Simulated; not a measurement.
# GeH5SN (built from SMILES [NH2][GeH2][SH]): search for a transition state

Aim: find the saddle point of a 1,2-elimination that is to form S2–H4 and break Ge1–S2, N3–H4, prove it by its vibrations, and relax downhill on both sides to see what it joins.

Program: an electronic-structure code, Gaussian basis. Level of theory: PBE0-D4, def2-SVP first, then def2-TZVP. These are calculated values, not measurements.

## (1) The system as given

The guess: 8 atoms, charge 0, spin multiplicity 1.

Atoms are counted from 1 here; the program's logs count them from 0.

Bond lengths: Ge1–S2 2.626 Å, Ge1–N3 1.777 Å, Ge1–H5 1.515 Å, Ge1–H6 1.527 Å, S2–H7 1.326 Å, N3–H8 1.010 Å. Angles: S2–Ge1–N3 79.0°, S2–Ge1–H5 108.4°, S2–Ge1–H6 107.3°, N3–Ge1–H5 115.0°, N3–Ge1–H6 129.2°, H5–Ge1–H6 110.4°, Ge1–S2–H7 91.4°, Ge1–N3–H8 123.9°.

As a file:

```xyz
8
GeH5NS
Ge   -0.08250   -0.08410    0.95660
S     1.56400    0.48050   -1.00960
N    -1.20520   -0.03420   -0.42040
H    -0.22200    0.41090   -1.20990
H     0.24210   -1.47320    1.46770
H     0.14580    0.95360    2.05400
H     1.59610   -0.78880   -1.39150
H    -2.03830    0.53540   -0.44700
```

Distances that are to change: S2–H4 1.80 Å, Ge1–S2 2.63 Å, N3–H4 1.34 Å.

## (2) Constrained relaxation of the guess

hold/in.yaml

```yaml
crystal:
  periodic: [false, false, false]
  atoms:
    - {symbol: Ge, position_ang: [-0.082500, -0.084100, 0.956600]}
    - {symbol: S, position_ang: [1.564000, 0.480500, -1.009600]}
    - {symbol: N, position_ang: [-1.205200, -0.034200, -0.420400]}
    - {symbol: H, position_ang: [-0.222000, 0.410900, -1.209900]}
    - {symbol: H, position_ang: [0.242100, -1.473200, 1.467700]}
    - {symbol: H, position_ang: [0.145800, 0.953600, 2.054000]}
    - {symbol: H, position_ang: [1.596100, -0.788800, -1.391500]}
    - {symbol: H, position_ang: [-2.038300, 0.535400, -0.447000]}
basis:
  gaussian: {orbitals: def2-SVP}
hamiltonian: {xc: pbe0, dispersion: d4}
relax: {f_tol: 0.08, max_steps: 120, escape_saddle: false, constraints: [{distance: [1, 3]}, {distance: [0, 1]}, {distance: [2, 3]}]}
```

No record of the launch command was kept for these runs.

After this run come: Saddle search in the small basis; Saddle search in triple zeta; Checking the order of the point; Relaxing after a step of 0.30 Å one way along the mode; Relaxing after a step of 0.30 Å the other way along the mode.

**Question.** What will these runs give? Wanted: imaginary mode; barrier from the start side; barrier from the end side; energy of the step; pairs that change; zero-point energy at the saddle.

As calculated:

| quantity | value |
| --- | --- |
| imaginary mode | 576i cm⁻¹ |
| barrier from the start side | 278.6 kJ/mol |
| barrier from the end side | 17.7 kJ/mol |
| energy of the step | +260.8 kJ/mol |
| pairs that change | S2–H4 formed, Ge1–S2 broken, N3–H4 broken |
| zero-point energy at the saddle | 1.212 eV |

In words: The point has a single imaginary mode (576i cm⁻¹), as a transition state must. Going downhill both ways gives the intended start and end. At PBE0-D4/def2-TZVP the electronic barrier is 278.6 kJ/mol, about 112 kT at 298 K, and the step runs 260.8 kJ/mol uphill. A step off the saddle overshot and began above it in energy, so the link to its end is likely but not proven.

Cost: 7 timed runs behind this (inputs of 8 atoms) needed 0.9 to 57 s of wall time each (median 34 s), on 4 threads (processor not recorded). Of these: PBE0-D4/def2-SVP, 11 s; PBE0-D4/def2-TZVP (2 runs), 25 to 34 s each; PBE0-D4/def2-TZVP vibrational analysis, 57 s. The times give a sense of scale, and aren't a controlled comparison. The program was a development build.
